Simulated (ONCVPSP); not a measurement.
# Pseudopotential generation for scandium: ONCV, PBE

Do these settings give a usable potential? It is generated, then checked for transferability, scattering, ghosts and hardness.

The numbers are computed with ONCVPSP 4.0.1 (PBE, scalar-relativistic, spin-unpolarised reference atom).

### Step 1. The atom and the settings

Typed settings, in words:

```
element                 : scandium (Sc, Z = 21)
type                    : optimised norm-conserving Vanderbilt (ONCV)
frozen core             : [Ar]
valence charge          : 3
reference configuration : 3d1 4s2
partial waves           : 4s: rc 3.10 bohr, ncon 3, nbas 7, qcut 1.7 1/bohr, 2 projectors, debl 2.4 Ha; p scattering state at 0.19 Ha: rc 3.05 bohr, ncon 5, nbas 10, qcut 2.2 1/bohr, 2 projectors, debl 2.1 Ha; 3d: rc 1.50 bohr, ncon 4, nbas 9, qcut 8.2 1/bohr, 2 projectors, debl 3.3 Ha; f scattering state at 0.33 Ha: rc 2.60 bohr, ncon 5, nbas 10, qcut 3.9 1/bohr, 2 projectors, debl 1.8 Ha
local potential         : polynomial inside 0.95 bohr (lpopt 3, dvloc0 0 Ha)
core correction         : Teter function, parameters optimised by the program
```

The outer shells as boxes (Hund's rule for the drawing; the calculation is spin-unpolarised):

```
[Ar] core
3d [↑ ][  ][  ][  ][  ]
4s [↑↓]
```

The nodes and maxima of the atom's own shells, from an earlier all-electron run, set the scale for the radii.

All-electron outer shells of the reference configuration (PBE, scalar-relativistic, ld1.x):

```tsv
shell	level (eV)	outermost node (bohr)	outermost maximum (bohr)
3p	-33.63	0.39	0.97
4s	-4.18	1.33	3.14
3d	-3.23	–	1.10
4p	-1.47	1.49	4.03
```

### Step 2. Generating the potential

Contents of Sc.dat:

```
# ATOM AND REFERENCE CONFIGURATION
# atsym  z   nc   nv     iexc    psfile
  Sc 21.00    5    2        4      upf
#
#   n    l    f
    1    0    2.00
    2    0    2.00
    2    1    6.00
    3    0    2.00
    3    1    6.00
    3    2    1.00
    4    0    2.00
#
# PSEUDOPOTENTIAL AND OPTIMIZATION
# lmax
    3
#
#   l,   rc,      ep,       ncon, nbas, qcut
    0    3.10    0.00    3    7    1.70
    1    3.05    0.19    5   10    2.20
    2    1.50    0.00    4    9    8.20
    3    2.60    0.33    5   10    3.90
#
# LOCAL POTENTIAL
# lloc, lpopt,  rc(5),   dvloc0
    4    3    0.95    0.00
#
# VANDERBILT-KLEINMAN-BYLANDER PROJECTORs
# l, nproj, debl
    0    2    2.40
    1    2    2.10
    2    2    3.30
    3    2    1.80
#
# MODEL CORE CHARGE
# icmod, fcfact, rcfact
    4    0.60    0.00
#
# LOG DERIVATIVE ANALYSIS
# epsh1, epsh2, depsh
   -2.00    5.00    0.02
#
# OUTPUT GRID
# rlmax, drl
    6.00    0.01
#
# TEST CONFIGURATIONS
# ncnf
    4
# nvcnf
#   n    l    f
    2
    3    2    1.00
    4    0    1.00
#
    2
    3    2    1.00
    4    0    0.00
#
    2
    3    2    1.00
    4    0    1.50
#
    2
    3    2    0.00
    4    0    2.00
#
```

Run with:

```console
oncvpsp.x < Sc.dat > Sc.out
```

Output in Sc.out (without the consistency checks and plot data):

```text
ONCVPSP  (Optimized Norm-Conservinng Vanderbilt PSeudopotential)
scalar-relativistic version 4.0.1

#   n    l    f        energy (Ha)
    1    0    2.00    -1.6159673E+02
    2    0    2.00    -1.7431266E+01
    2    1    6.00    -1.4268282E+01
    3    0    2.00    -2.0226482E+00
    3    1    6.00    -1.2356802E+00
    3    2    1.00    -1.1882432E-01
    4    0    2.00    -1.5372740E-01

Reference configufation results
  iterations    25
  all-electron total energy (Ha)   -7.64056381D+02

Begin loop to  construct optimized pseudo wave functions
and semi-local pseudopoentials for all angular momenta

   Wellstate for l =  0  n =  7
     eigenvalue =   2.2463
     asymptotic potential =   2.7463
     half-point radius =  5.6463

Calculating optimized projector #   1

 for l=   0

    Fraction of norm inside rc  0.363659
    Optimizing pswf for qcut=   1.70 a_B^-1,  ecut=   1.44 Ha
    Residual kinetic energy error=  2.66D-03 Ha

    Energy error per electron        Cutoff
         Ha          eV             Ha
         0.01000     0.27211        0.71
         0.00100     0.02721        2.94
         0.00010     0.00272       13.35
         0.00001     0.00027       24.99

Calculating optimized projector #   2

 for l=   0

    Fraction of norm inside rc  0.187994
    Optimizing pswf for qcut=   1.70 a_B^-1,  ecut=   1.44 Ha
    Residual kinetic energy error=  4.63D-01 Ha

    Energy error per electron        Cutoff
         Ha          eV             Ha
         0.01000     0.27211        7.96
         0.00100     0.02721       19.11
         0.00010     0.00272       32.38
         0.00001     0.00027       64.42

WARNING wellstate: moderately localized bound state found for n= 4 l=  1
WARNING scattering state with energy  0.05000000
WARNING will be used for the first projector

   Wellstate for l =  1  n =  4
     eigenvalue =   0.0500
     asymptotic potential =   0.5500
     half-point radius =  4.9433

   Wellstate for l =  1  n =  7
     eigenvalue =   2.1500
     asymptotic potential =   2.6500
     half-point radius =  5.9896

Calculating optimized projector #   1

 for l=   1

    Fraction of norm inside rc  0.361309
    Optimizing pswf for qcut=   2.20 a_B^-1,  ecut=   2.41 Ha
    Residual kinetic energy error=  2.75D-04 Ha

    Energy error per electron        Cutoff
         Ha          eV             Ha
         0.01000     0.27211        0.95
         0.00100     0.02721        2.05
         0.00010     0.00272        3.40
         0.00001     0.00027       31.72

Calculating optimized projector #   2

 for l=   1

    Fraction of norm inside rc  0.159233
    Optimizing pswf for qcut=   2.20 a_B^-1,  ecut=   2.41 Ha
    Residual kinetic energy error=  8.02D-02 Ha

    Energy error per electron        Cutoff
         Ha          eV             Ha
         0.01000     0.27211        4.37
         0.00100     0.02721       11.75
         0.00010     0.00272       37.90
         0.00001     0.00027       46.27

   Wellstate for l =  2  n =  5
     eigenvalue =   3.1812
     asymptotic potential =   3.6812
     half-point radius =  2.8886

Calculating optimized projector #   1

 for l=   2

    Fraction of norm inside rc  0.468722
    Optimizing pswf for qcut=   8.21 a_B^-1,  ecut=  33.66 Ha
    Residual kinetic energy error=  1.82D-04 Ha

    Energy error per electron        Cutoff
         Ha          eV             Ha
         0.01000     0.27211       24.15
         0.00100     0.02721       29.67
         0.00010     0.00272       43.80
         0.00001     0.00027      132.12

Calculating optimized projector #   2

 for l=   2

    Fraction of norm inside rc  0.128903
    Optimizing pswf for qcut=   8.21 a_B^-1,  ecut=  33.66 Ha
    Residual kinetic energy error=  2.63D-03 Ha

    Energy error per electron        Cutoff
         Ha          eV             Ha
         0.01000     0.27211       29.64
         0.00100     0.02721       45.55
         0.00010     0.00272      153.25
         0.00001     0.00027      176.63

   Wellstate for l =  3  n =  4
     eigenvalue =   0.3300
     asymptotic potential =   0.8300
     half-point radius =  7.4592

   Wellstate for l =  3  n =  6
     eigenvalue =   2.1300
     asymptotic potential =   2.6300
     half-point radius =  5.1338

Calculating optimized projector #   1

 for l=   3

    Fraction of norm inside rc  0.031502
    Optimizing pswf for qcut=   3.90 a_B^-1,  ecut=   7.60 Ha
    Residual kinetic energy error=  3.45D-05 Ha

    Energy error per electron        Cutoff
         Ha          eV             Ha
         0.01000     0.27211        1.34
         0.00100     0.02721        3.50
         0.00010     0.00272        6.37
         0.00001     0.00027       13.39

Calculating optimized projector #   2

 for l=   3

    Fraction of norm inside rc  0.231545
    Optimizing pswf for qcut=   3.90 a_B^-1,  ecut=   7.60 Ha
    Residual kinetic energy error=  1.96D-02 Ha

    Energy error per electron        Cutoff
         Ha          eV             Ha
         0.01000     0.27211        8.56
         0.00100     0.02721       17.23
         0.00010     0.00272       61.55
         0.00001     0.00027       73.32

Construct Vanderbilt / Kleinmman-Bylander projectors

B matrix Hermiticity error, ll=   0
   1   2    4.2188E-05

  Orthonormal projector coefficients  7.3032E+00  9.4887E-01

B matrix Hermiticity error, ll=   1
   1   2    4.8572E-05

  Orthonormal projector coefficients  4.0365E+00  4.4726E-01

B matrix Hermiticity error, ll=   2
   1   2   -1.6599E-04

  Orthonormal projector coefficients -4.5525E+00 -1.5550E+00

B matrix Hermiticity error, ll=   3
   1   2   -1.1845E-05

  Orthonormal projector coefficients -1.0971E+01 -2.7200E+00

Model core correction analysis
  based on d2Exc/dn_idn_j

d2excae - all-electron derivatives

   -2.146086D-02   -1.129068D-02
   -1.128688D-02   -2.936797D-02

d2excps - pseudofunction derivatives with no core correction

   -9.008213D-02   -1.753222D-02
   -1.754695D-02   -3.020179D-02

rms 2nd derivative error    3.459667E-02

rmatch, rhocmatch    2.2085    0.1329

Coarse scan for minimum error
  matrix elements: rms 2nd-derivative errors (mHa)
  column index : amplitude prefactor to rhocmatch
  row index : scale prefactor to rmatch

         1.500  2.000  2.500  3.000  3.500  4.000  4.500  5.000  5.500  6.000

  1.0   30.050 28.950 27.973 27.063 26.191 25.346 24.526 23.734 22.970 22.236
  1.1   29.361 28.096 26.975 25.942 24.964 24.029 23.132 22.272 21.451 20.668
  1.2   28.757 27.358 26.125 24.997 23.941 22.940 21.989 21.085 20.226 19.412
  1.3   28.233 26.729 25.411 24.216 23.105 22.060 21.074 20.142 19.261 18.429
  1.4   27.783 26.199 24.820 23.576 22.429 21.357 20.350 19.402 18.511 17.673
  1.5   27.399 25.755 24.332 23.057 21.887 20.799 19.783 18.832 17.942 17.109
  1.6   27.071 25.384 23.932 22.638 21.458 20.368 19.355 18.413 17.536 16.721
  1.7   26.793 25.077 23.609 22.310 21.132 20.052 19.054 18.133 17.282 16.496
  1.8   26.561 24.828 23.357 22.063 20.899 19.838 18.866 17.974 17.157 16.409
  1.9   26.369 24.631 23.167 21.888 20.745 19.710 18.769 17.912 17.132 16.423

Nelder-Mead iteration
 converged in  81 steps
amplitude prefactor, scale prefactor
  635.6326    0.6150

Optimized Teter model core charge

d2excps - pseudofunction derivatives with core correction

   -2.136833D-02   -1.178830D-02
   -1.179261D-02   -2.838928D-02

rms 2nd derivative error    6.061715E-04

Pseudoatom total energy   -1.653652

Diagnostic tests using Vanderbilt-Kleinman-Bylander pseudopotentials
  1 or more projectors used as specified by nproj input data

   l    rcore       rmatch      e in        delta e   norm test  slope test

   0   3.1058090   3.2001081  -0.1537274   0.0000297   1.0000884   1.0038471
   0   3.1058090   3.2001081   2.2462726   0.0003786   1.0000638   1.0000638

   1   3.0505687   3.1431905   0.0500000   0.0000007   1.0000088   1.0000088
   1   3.0505687   3.1431905   2.1500000   0.0000228   1.0000538   1.0000538

   2   1.5059796   1.5517044  -0.1188243   0.0000023   1.0000334   1.0000298
   2   1.5059796   1.5517044   3.1811757   0.0000734   1.0001561   1.0001561

   3   2.6111589   2.6904394   0.3300000   0.0000051   0.9999829   0.9999829
   3   2.6111589   2.6904394   2.1300000   0.0000007   0.9999577   0.9999577

 Testing for bound ghosts
   n   l    E NL Schr. Eq   E Basis Diag.   E Cutoff

       0                       -1.066786     19.34  WARNING - GHOST(-)
   1   0       -0.153698       -0.152283     19.34

   2   1       -0.054022       -0.043942     53.50

   3   2       -0.118822       -0.099865    195.10

       3                       -1.161908     88.97  WARNING - GHOST(-)

 Testing for highly-localized positive-energy ghosts
       l    <radius>/rc     E Basis Diag.   E Cutoff

       1        0.844433        1.007716     53.50  WARNING - GHOST(+)

Test configuration 0

   n   l     f        eae           eps        diff
   1   0  2.0000 -161.59672778
   2   0  2.0000  -17.43126625
   2   1  6.0000  -14.26828191
   3   0  2.0000   -2.02264824
   3   1  6.0000   -1.23568018
   3   2  1.0000   -0.11882432   -0.11882203    2.30D-06
   4   0  2.0000   -0.15372740   -0.15369767    2.97D-05

    Total energies and differences
      AE_ref= -7.64056381D+02  AE_tst= -7.64056381D+02  dif=  0.00D+00
      PS_ref= -1.65365241D+00  PS_tst= -1.65365241D+00  dif= -2.89D-15
      PSP excitation error=  2.89D-15

Test configuration 1

   n   l     f        eae           eps        diff
   1   0  2.0000 -161.85843306
   2   0  2.0000  -17.68871219
   2   1  6.0000  -14.52609926
   3   0  2.0000   -2.27982166
   3   1  6.0000   -1.49277546
   3   2  1.0000   -0.36630113   -0.36641795   -1.17D-04
   4   0  1.0000   -0.35748841   -0.35800311   -5.15D-04

    Total energies and differences
      AE_ref= -7.64056381D+02  AE_tst= -7.63802925D+02  dif=  2.53D-01
      PS_ref= -1.65365241D+00  PS_tst= -1.39980167D+00  dif=  2.54D-01
      PSP excitation error= -3.94D-04

Test configuration 2

   n   l     f        eae           eps        diff
   1   0  2.0000 -162.17493495
   2   0  2.0000  -17.99960394
   2   1  6.0000  -14.83746569
   3   0  2.0000   -2.58722222
   3   1  6.0000   -1.79893168
   3   2  1.0000   -0.65823575   -0.65747439    7.61D-04

    Total energies and differences
      AE_ref= -7.64056381D+02  AE_tst= -7.63333718D+02  dif=  7.23D-01
      PS_ref= -1.65365241D+00  PS_tst= -9.35471912D-01  dif=  7.18D-01
      PSP excitation error=  4.48D-03

Test configuration 3

   n   l     f        eae           eps        diff
   1   0  2.0000 -161.72020870
   2   0  2.0000  -17.55280056
   2   1  6.0000  -14.38998666
   3   0  2.0000   -2.14438724
   3   1  6.0000   -1.35748224
   3   2  1.0000   -0.23648161   -0.23625937    2.22D-04
   4   0  1.5000   -0.25241518   -0.25284097   -4.26D-04

    Total energies and differences
      AE_ref= -7.64056381D+02  AE_tst= -7.63955161D+02  dif=  1.01D-01
      PS_ref= -1.65365241D+00  PS_tst= -1.55233225D+00  dif=  1.01D-01
      PSP excitation error= -1.00D-04

Test configuration 4

   n   l     f        eae           eps        diff
   1   0  2.0000 -162.06663137
   2   0  2.0000  -17.93354942
   2   1  6.0000  -14.76772989
   3   0  2.0000   -2.48207026
   3   1  6.0000   -1.68447811
   4   0  2.0000   -0.41543460   -0.41752570   -2.09D-03

    Total energies and differences
      AE_ref= -7.64056381D+02  AE_tst= -7.63748372D+02  dif=  3.08D-01
      PS_ref= -1.65365241D+00  PS_tst= -1.33343656D+00  dif=  3.20D-01
      PSP excitation error= -1.22D-02
```

Wall time 5.1 s (1 thread of Intel Xeon 6975P-C, shared host).

The projector energies used in the p channel were 0.050, 2.150 Ha; the program set a typed value aside.

All-electron and pseudo partial waves u(r) = r·R(r), from the program's wave files:

| r (bohr) | 4s AE | 4s PS | 3d AE | 3d PS |
| --- | --- | --- | --- | --- |
| 0.155 | 0.1028 | 0.0227 | 0.0646 | 0.0157 |
| 0.310 | 0.1113 | 0.0453 | 0.2400 | 0.1083 |
| 0.465 | -0.0608 | 0.0678 | 0.4203 | 0.2913 |
| 0.620 | -0.2004 | 0.0910 | 0.5590 | 0.5083 |
| 0.775 | -0.2525 | 0.1160 | 0.6501 | 0.6763 |
| 0.930 | -0.2284 | 0.1438 | 0.6977 | 0.7540 |
| 1.085 | -0.1555 | 0.1748 | 0.7123 | 0.7538 |
| 1.240 | -0.0582 | 0.2084 | 0.7045 | 0.7171 |
| 1.395 | 0.0461 | 0.2437 | 0.6827 | 0.6832 |
| 1.550 | 0.1469 | 0.2793 | 0.6528 | 0.6528 |
| 1.705 | 0.2386 | 0.3145 | 0.6188 | 0.6188 |
| 1.860 | 0.3183 | 0.3494 | 0.5833 | 0.5833 |
| 2.015 | 0.3855 | 0.3847 | 0.5479 | 0.5479 |
| 2.170 | 0.4405 | 0.4212 | 0.5135 | 0.5135 |
| 2.325 | 0.4842 | 0.4587 | 0.4807 | 0.4807 |
| 2.480 | 0.5177 | 0.4954 | 0.4499 | 0.4499 |
| 2.635 | 0.5423 | 0.5281 | 0.4211 | 0.4211 |
| 2.790 | 0.5590 | 0.5531 | 0.3942 | 0.3942 |
| 2.945 | 0.5687 | 0.5676 | 0.3690 | 0.3690 |
| 3.100 | 0.5721 | 0.5720 | 0.3452 | 0.3452 |
| 3.255 | 0.5702 | 0.5702 | 0.3229 | 0.3229 |
| 3.410 | 0.5637 | 0.5637 | 0.3018 | 0.3018 |
| 3.565 | 0.5535 | 0.5534 | 0.2819 | 0.2819 |
| 3.720 | 0.5400 | 0.5400 | 0.2632 | 0.2632 |
| 3.875 | 0.5240 | 0.5240 | 0.2455 | 0.2454 |
| 4.030 | 0.5060 | 0.5060 | 0.2288 | 0.2288 |

Densities times 4π (e/bohr³); a dash where the program caps the true core:

| r (bohr) | pseudo valence | true core | model core |
| --- | --- | --- | --- |
| 0.155 | 0.0532 | – | 81.06 |
| 0.465 | 0.4348 | 46.65 | 58.06 |
| 0.775 | 0.8064 | 12.75 | 29.12 |
| 1.085 | 0.5346 | 6.624 | 9.656 |
| 1.395 | 0.3009 | 2.512 | 1.863 |
| 1.705 | 0.1998 | 0.8422 | 0.1457 |
| 2.015 | 0.1468 | 0.2711 | 0.0001287 |
| 2.325 | 0.1206 | 0.08657 | 0.001608 |
| 2.635 | 0.1059 | 0.02787 | 5.188e-05 |
| 2.945 | 0.08998 | 0.009092 | 7.937e-05 |
| 3.255 | 0.07121 | 0.003002 | 1.263e-05 |
| 3.565 | 0.05445 | 0.001 | 6.34e-06 |
| 3.875 | 0.04059 | 0.0003359 | 3.309e-06 |

### Step 3. The configuration tests of the same run

Energies count from the reference configuration 3d1 4s2; the error is all-electron less pseudo.

```tsv
valence configuration	charge	ΔE all-electron (eV)	error AE − PS (meV)
3d1 4s1	+1	6.897	-11
3d1 4s0	+2	19.665	+122
3d1 4s1.5	+0.5	2.754	-2.7
3d0 4s2	+1	8.382	-332
```

### Step 4. Does it scatter like the atom?

Taken from the files of the generation run. The phase is arctan(r·R′/R) of the radial function R, unwrapped, with energies in Ha. A pole is an energy at which the radial function vanishes at the test radius. The pseudo phase is shifted by a multiple of π to meet the all-electron one at the reference energy. Levels narrower than the energy grid can be missing from the poles. The last column is the largest difference on the grid between −0.5 and +0.5 Ha.

| channel | radius (bohr) | reference (Ha) | poles AE | poles PS | window around the reference with phases within 0.05 rad (Ha) | largest difference near zero (rad) |
| --- | --- | --- | --- | --- | --- | --- |
| s | 3.14 | -0.15 | 0.59, 3.49 | -1.06, 0.57, 3.09, 4.82 | -1.0 to 1.4 | 0.003 |
| p | 3.09 | 0.05 | -1.22, 1.01, 4.02 | 0.88, 1.18, 3.81 | -1.1 to 0.9 | 0.017 |
| d | 1.52 | -0.12 | 1.10 | 1.10 | the whole range | 0.000 |
| f | 2.64 | 0.33 | 2.11 | -1.16, 2.11 | -1.1 to 3.0 | 0.002 |

Phases (rad) along the scan:

| E (Ha) | p AE | p PS | f AE | f PS |
| --- | --- | --- | --- | --- |
| -1.98 | 1.358 | -1.776 | 1.369 | 4.507 |
| -1.62 | 1.319 | -1.805 | 1.349 | 4.486 |
| -1.26 | 0.552 | -1.849 | 1.324 | 4.443 |
| -0.90 | -1.897 | -1.925 | 1.289 | 1.297 |
| -0.54 | -2.075 | -2.094 | 1.238 | 1.240 |
| -0.18 | -2.698 | -2.710 | 1.152 | 1.153 |
| 0.18 | -4.122 | -4.124 | 0.979 | 0.979 |
| 0.54 | -4.533 | -4.545 | 0.505 | 0.506 |
| 0.90 | -4.680 | -4.722 | -0.606 | -0.601 |
| 1.26 | -4.781 | -7.896 | -1.205 | -1.202 |
| 1.62 | -4.904 | -8.039 | -1.421 | -1.420 |
| 1.98 | -5.242 | -8.382 | -1.537 | -1.537 |
| 2.34 | -7.033 | -10.175 | -1.631 | -1.630 |
| 2.70 | -7.596 | -10.740 | -1.746 | -1.740 |
| 3.06 | -7.726 | -10.874 | -2.009 | -1.951 |
| 3.42 | -7.788 | -10.941 | -3.416 | -2.802 |
| 3.78 | -7.830 | -10.991 | -4.349 | -4.126 |
| 4.14 | -7.865 | -11.044 | -4.533 | -4.427 |
| 4.50 | -7.900 | -11.126 | -4.612 | -4.536 |
| 4.86 | -7.945 | -11.410 | -4.661 | -4.593 |

### Step 5. Plane-wave cutoff and ghosts

Read off the output, the cutoffs (Ha) at which the residual kinetic energy of the hardest occupied pseudo-wave falls to 1 and 0.1 mHa per electron: 30 Ha and 44 Ha.

The program's own ghost test: GHOST(-) flagged for s at -29.0 eV, f at -31.6 eV; GHOST(+) flagged for p at 27.4 eV.

Cutoff (Ha) at which the first wave of each channel reaches a given error (Ha per electron):

| error | s | p | d | f |
| --- | --- | --- | --- | --- |
| 1.0e-02 | 0.7 | 0.9 | 24.1 | 1.3 |
| 3.2e-03 | 1.4 | 1.4 | 27.0 | 2.0 |
| 1.0e-03 | 2.9 | 2.0 | 29.7 | 3.5 |
| 3.2e-04 | 8.7 | 2.6 | 32.3 | 5.0 |
| 1.0e-04 | 13.4 | 3.4 | 43.8 | 6.4 |
| 3.2e-05 | 17.8 | 15.1 | 98.5 | 7.7 |
| 1.0e-05 | 25.0 | 31.7 | 132.1 | 13.4 |

### Step 6. What came out

| quantity | value |
| --- | --- |
| cutoffs for 1 and 0.1 mHa per electron, occupied waves | 30 Ha and 44 Ha |
| bound ghosts | s at -29.03 eV, f at -31.62 eV |
| GHOST(+) flags | p at 27 eV |
| largest test error (AE − PS) | -332 meV, for 3d0 4s2 |
| largest phase difference near zero energy, channels read | 0.017 rad |
| rms error of d²Exc/dn², without and with the model core | 34.60 and 0.61 mHa |
| projector energies reset by the program | p: 0.050, 2.150 Ha |

**Reading.** A bound ghost (s, f) makes it unfit for use: electrons can fall into a state that the atom doesn't have. The worst unpolarised test, 3d0 4s2, is off by 332 meV on 8.4 eV; by total energies transferability rates as poor. By its cutoff, 30 Ha for the looser tolerance, it is of middling hardness. At the looser tolerance the 3d wave is the slowest; 4s needs 3 Ha. Near zero energy the phases of the channels with partial waves agree within 0.017 rad. The pseudo curves have poles with no partner nearby in the atom's: s at -1.06 Ha, f at -1.16 Ha. The program also flags highly localised states, GHOST(+) (p). These are tests on the free atom; a crystal test is still owed.
